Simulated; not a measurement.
# AcSi2: finding the volume of zero pressure, part 2 of 2

Aim: the volume at which AcSi2 has no pressure, by steps in volume from above, with shape and atoms relaxed at each.

DFT PBE, scalar-relativistic, plane waves, PAW.

## 9. Fine mesh, 23.58 Å³/atom

input.yaml reads:

```yaml
crystal:
  lattice:
    - [4.2122193231, 0.0, 0.0]
    - [-2.1061096615, 3.6478889401, 0.0]
    - [0.0, 0.0, 4.6040307696]
  atoms:
    - { symbol: Ac, position: [0.0, 0.0, 0.0] }
    - { symbol: Si, position: [0.3333333333, 0.6666666667, 0.5] }
    - { symbol: Si, position: [0.6666666667, 0.3333333333, 0.5] }
basis:
  ecutwfc: 600
  ecutrho_ratio: 5
kpoints:
  mp_grid: { grid: [12, 12, 10] }
hamiltonian:
  xc: pbe
scf:
  occupations: { method: gaussian, width: 0.1 }
output:
  forces: true
  stress: true
  eigenvalues: true
  write_density: true
  write_potential: true
  elf: true
  volumetric_format: npy
relax:
  adjacent_minimum: "off"
  f_tol: 0.005
  max_steps: 40
  cell: { stress_tol: 0.05, fix: [volume] }
```

On the command line:

```bash
> dft run input.yaml --threads 2 --pin off --max-ram 5632MiB --backend cpu --events-out ev --progress --plain --runs-dir out
```

Log, cut to the lines that bear on the results:

```text
[...]
relax step   2: F+E_penalty+E_count = -17307.80579955 eV  Δ(F+E_penalty+E_count) = -5.712e-10 eV  max|allowed force component| = 2.961e-16 eV/Å  Δτ_max = 0.0000 Å  P = +0.317 GPa  Ω = 70.744 Å³  fix = [volume]  reactions: volume +0.317 GPa  stress off target by 1.08e-2 GPa on what of the [...]
SCF converged after 4 iterations
Free energy (F): -17307.805800 eV
[...]
E sigma→0 (E₀):  -17307.800060 eV
Entropy (-TS):   -0.011478 eV (-3.826 meV/atom)
Fermi energy:    12.185630 eV
[...]
--- Forces (eV/Å), atoms counted from 1 ---
  atom   1  Ac     0.00000000    -0.00000000     0.00000000
  atom   2  Si    -0.00000000     0.00000000     0.00000000
  atom   3  Si     0.00000000    -0.00000000     0.00000000
[...]
--- Stress (GPa, compression-positive) ---
        0.322387       0.000000       0.000000
       -0.000000       0.322387       0.000000
        0.000000       0.000000       0.306180
  P = ⅓ Tr σ = 0.3170 GPa (3.170 kbar)
--- Band table (eV; the first three rows and the last of 114) ---
  k-point 0: bands = ["-61.9675", "-61.9665", "-61.9665", "-61.9621", "-61.9621", "-22.7996", "-2.7302", "-2.3324", "-2.3324", "0.9827", "9.3445", "9.3445", "10.1499", "10.5579", "10.7474", "13.3165", "13.3165", "15.6894", "15.6894"]
[...]
--- Relaxed structure (1 steps of the walk, 1 accepted, 1 SCFs on fresh bases) ---
  F+E_penalty+E_count = -17307.80579955 eV   max|allowed force component| = 2.961e-16 eV/Å   (the final SCF, on the basis selected at the relaxed cell)
  cell:  # Å, volume = 70.7442 Å³
    - [4.2122193230905935, -2.886740789086328e-11, 0.0]
    - [-2.1061096615202968, 3.64788894012258, 0.0]
    - [0.0, 0.0, 4.6040307696]
  atoms:
    - { symbol: Ac, position: [0.0, 0.0, 0.0] }
    - { symbol: Si, position: [0.33333333333333326, 0.6666666666666665, 0.49999999999999994] }
    - { symbol: Si, position: [0.6666666666666666, 0.3333333333333333, 0.49999999999999994] }
```

It took 24 s on 2 threads of Arm Neoverse V1, shared host; peak memory 0.64 GiB.

## 10. Fine mesh, 23.69 Å³/atom

input.yaml: that of step 9 with these lines changed.

```diff
@@ -2,5 +2,5 @@
   lattice:
-    - [4.2122193231, 0.0, 0.0]
-    - [-2.1061096615, 3.6478889401, 0.0]
-    - [0.0, 0.0, 4.6040307696]
+    - [4.2185570283, 0.0, 0.0]
+    - [-2.1092785141, 3.6533775539, 0.0]
+    - [0.0, 0.0, 4.6109579944]
   atoms:
```

On the command line:

```bash
> dft run input.yaml --threads 2 --pin off --max-ram 5632MiB --backend cpu --events-out ev --progress --plain --runs-dir out
```

Log, cut to the lines that bear on the results:

```text
Warning: RAYON_NUM_THREADS=2 ignored (pool sized by the plan → 2); use --threads N
[...]
Pseudopotentials: kind: paw
Pseudopotential: Ac, paw, valence charge 21, recommended cutoff 590 eV (normal), Ac.paw
Pseudopotential: Si, paw, valence charge 4, recommended cutoff 420 eV (normal), Si.paw
Functional definition: PBE
[...]
Crystal: 3 atoms, lattice volume = 71.064 Å³
Basis set: ecut = 600 eV, 2413 PW (Γ), exchange–correlation on 80×80×90 points (8 copies of the dense FFT grid, shifted against one another)
Bands: 19, of which v1, the nominal top of the filled ones, is band 15 counted from 1 (14 counted from 0)
Symmetry: 24 space group operations
Space group: P6/mmm (ITA 191), of the structure as read, at distance tolerance 4.1e-5 Å
k-points: 114 of 1440
[...]
SCF iter   1: F=—  HF=-17307.846319 eV  |F-HF|=—  |Δ(HF+E_count)|=         —  Δρ=1.95e-2  dr2=2.42e-1  ethr=3.10e-3  ⟨swp⟩=9.8  Hψ=14558  notcnv=0
[...]
        0.010618       0.000000      -0.000000
       -0.000000       0.010618      -0.000000
       -0.000000      -0.000000      -0.021995
  P = ⅓ Tr σ = -0.0003 GPa (-0.003 kbar)
--- Band table (eV; the first three rows and the last of 114) ---
  k-point 0: bands = ["-62.0506", "-62.0495", "-62.0495", "-62.0452", "-62.0452", "-22.8787", "-2.8023", "-2.4114", "-2.4114", "0.9434", "9.2923", "9.2923", "10.0863", "10.4780", "10.6927", "13.2544", "13.2544", "15.6143", "15.6143"]
[...]
--- Relaxed structure (1 steps of the walk, 1 accepted, 1 SCFs on fresh bases) ---
  F+E_penalty+E_count = -17307.80611433 eV   max|allowed force component| = 3.886e-16 eV/Å   (the final SCF, on the basis selected at the relaxed cell)
  cell:  # Å, volume = 71.0640 Å³
    - [4.218557028345502, -2.886755621567879e-11, 0.0]
    - [-2.109278514147751, 3.6533775538750284, 0.0]
    - [0.0, 0.0, 4.6109579944]
  atoms:
    - { symbol: Ac, position: [0.0, 0.0, 0.0] }
    - { symbol: Si, position: [0.3333333333333333, 0.6666666666666666, 0.5000000000000001] }
    - { symbol: Si, position: [0.6666666666666667, 0.33333333333333326, 0.5000000000000001] }
```

Run time: 25 s. Hardware: 2 threads of Arm Neoverse V1, shared host; peak memory 0.64 GiB.

Step by step:

```
step  energy from step 1 (eV/cell)  largest force component (eV/Å)  pressure (GPa)  volume (Å³)
   1                        0.0000                          0.0000            0.00        71.06
   2                        0.0000                          0.0000            0.00        71.06
```

Step 1 is the start. Step 2 repeats the geometry before it on a plane-wave basis chosen anew for that cell, so its energy need not be comparable with the rows above.

|  | before | after | change |
| --- | --- | --- | --- |
| a (Å) | 4.219 | 4.219 | 0.0 % |
| b (Å) | 4.219 | 4.219 | 0.0 % |
| c (Å) | 4.611 | 4.611 | 0.0 % |
| volume (Å³/atom) | 23.69 | 23.69 | 0.0 % |
| shortest distance (Å) | 2.436 | 2.436 | 0.0 % |
| space group (0.01 Å) | P6/mmm | P6/mmm | same |

The run keeps the 24 symmetry operations of the start, so it could not have lowered the symmetry.

## 11. Pressure against volume

```csv
mesh,volume (Å³/atom),pressure (GPa),gap on the mesh
6×6×4,29.269,-9.62,none (metal)
6×6×4,27.806,-8.14,none (metal)
6×6×4,26.416,-6.21,none (metal)
6×6×4,25.095,-3.79,none (metal)
6×6×4,23.840,-0.96,none (metal)
6×6×4,23.487,0.10,none (metal)
12×12×10,23.487,0.61,none (metal)
12×12×10,23.581,0.32,none (metal)
12×12×10,23.688,0.00,none (metal)
```

## 12. Outcome

This closing draws on all 2 parts.

```
       quantity                                                                       value
   relaxed cell  a = 4.219 Å, b = 4.219 Å, c = 4.611 Å, α = 90.00°, β = 90.00°, γ = 120.00°
         volume                                                               23.69 Å³/atom
  pressure left                                                                    0.00 GPa
gap on the mesh                                                                none (metal)
```

9 runs bring the pressure to 0.00 GPa, at 81 % of the first volume. The runs treat Ac without spin-orbit coupling.
